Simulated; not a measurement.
**BGeH (singlet): the correlation ladder at distance B2–H3 = 1.900 Å, cc-pVTZ**

An exercise on one series of results from a longer session: the logs are not shown, and one member is left open.

The runs use an electronic-structure code, Gaussian basis; cc-pVTZ, core rule «outside noble gas», up to 15 orbitals frozen.

The runs, in order: UHF; CCSD(T) on RHF; CCSD(T) on UHF; BCCD(T) on RHF; CISD; CCSDT(Q) on RHF; CASSCF and NEVPT2, 8 electrons in 9 orbitals.

28 further runs of the same task are left out: 2 for a mislabelled method, 1 for a known fault of the program, 22 that didn't finish, 3 set aside as unsound or not needed.

### The system

The geometry derives from a PBE0/def2-TZVP stationary point (not a proven minimum). One bond is set to the value named and the two fragments are kept rigid. No spin-orbit coupling is included. The filled d shell of Ge may be among the frozen orbitals whatever the setting's name suggests; the logs give the count.

3 atoms, charge 0, spin multiplicity 1.

Atoms are counted from 1 here; the program's logs count them from 0.

Bond lengths: Ge1–B2 1.963 Å.

The first run:

Contents of in.yaml:

```yaml
crystal:
  periodic: [false, false, false]
  atoms:
    - {symbol: Ge, position_ang: [0.000000, 0.000000, 1.941873]}
    - {symbol: B, position_ang: [0.000000, 0.000000, -0.020937]}
    - {symbol: H, position_ang: [0.000000, 0.000000, -1.920937]}
basis:
  gaussian: {orbitals: cc-pVTZ}
magnetization: {spin_polarized: true, initial_magnetization: 0}
hamiltonian: {xc: hf}
output: {orbitals: {seedname: orbitals}}
```

Started as:

```bash
> dft run in.yaml --threads 1 --pin off --events-out ev --progress --plain --max-ram 2393MiB
```

Among the steps run: UHF; CCSD(T) on RHF; CCSD(T) on UHF; BCCD(T) on RHF; CISD; CCSDT(Q) on RHF; CASSCF and NEVPT2, 8 electrons in 9 orbitals.

One of the session's tables, all rows but one given; the rest of the session is left out.

```
        method  from RCCSDT(Q) (meV)
           RHF               +6302.4
           UHF               +5324.6
          RMP2               +1506.9
          UMP2               +1318.0
          CISD               +1058.3
         RCCSD                +517.4
         UCCSD                 +89.0
      RCCSD(T)                     ?
      UCCSD(T)                -241.7
       BCCD(T)                +179.2
        RCCSDT                 +82.9
     RCCSDT(Q)                     0
CASSCF valence               +3134.1
NEVPT2 valence                +890.7
```

**Question.** Estimate the row for RCCSD(T).

The run gave: from RCCSDT(Q) (meV): +180.1. In the column «from RCCSDT(Q) (meV)» it lies between BCCD(T) (+179.2) and RCCSD (+517.4).

Among the levels timed on like hardware and quicker than the yardstick, those that no quicker one beats, quickest first: RCCSD(T) (2.4 s, +180.1 meV); BCCD(T) (2.8 s, +179.2 meV).

The program flags UCCSD(T), RCCSDT(Q) as in doubt (see the logs), so the zero of the table is itself unsure.

Limits of these values: The determinant is far from a pure spin state, so its energy mixes those of several spin states (harmless only where they are near-degenerate, as at dissociation). The report flags that the cluster equations may have other roots. The program flags UCCSD(T), RCCSDT(Q) as in doubt, so the zero of the table is itself unsure. Warnings: restricted reference is unstable; spin contamination; large T1 diagnostic. Restricted and unrestricted rows rest on different reference determinants; where their highest levels disagree by more than a few hundredths of an eV, they describe different states and don't form one ladder. Warnings in the runs' records: large difference, other roots.

Time and hardware: 7 timed runs behind this (inputs of 3 atoms) took 2.4 to 52 s of wall time each (median 8 s), on one thread of Arm Neoverse V2. For example: BCCD(T)/cc-pVTZ, 2.8 s; CCSD(T)/cc-pVTZ (2 runs), 2.4 to 52 s each; CCSDT(Q)/cc-pVTZ, 48 s. This isn't a like-for-like benchmark. The hosts were shared, so the times are rough. The program was a development build.
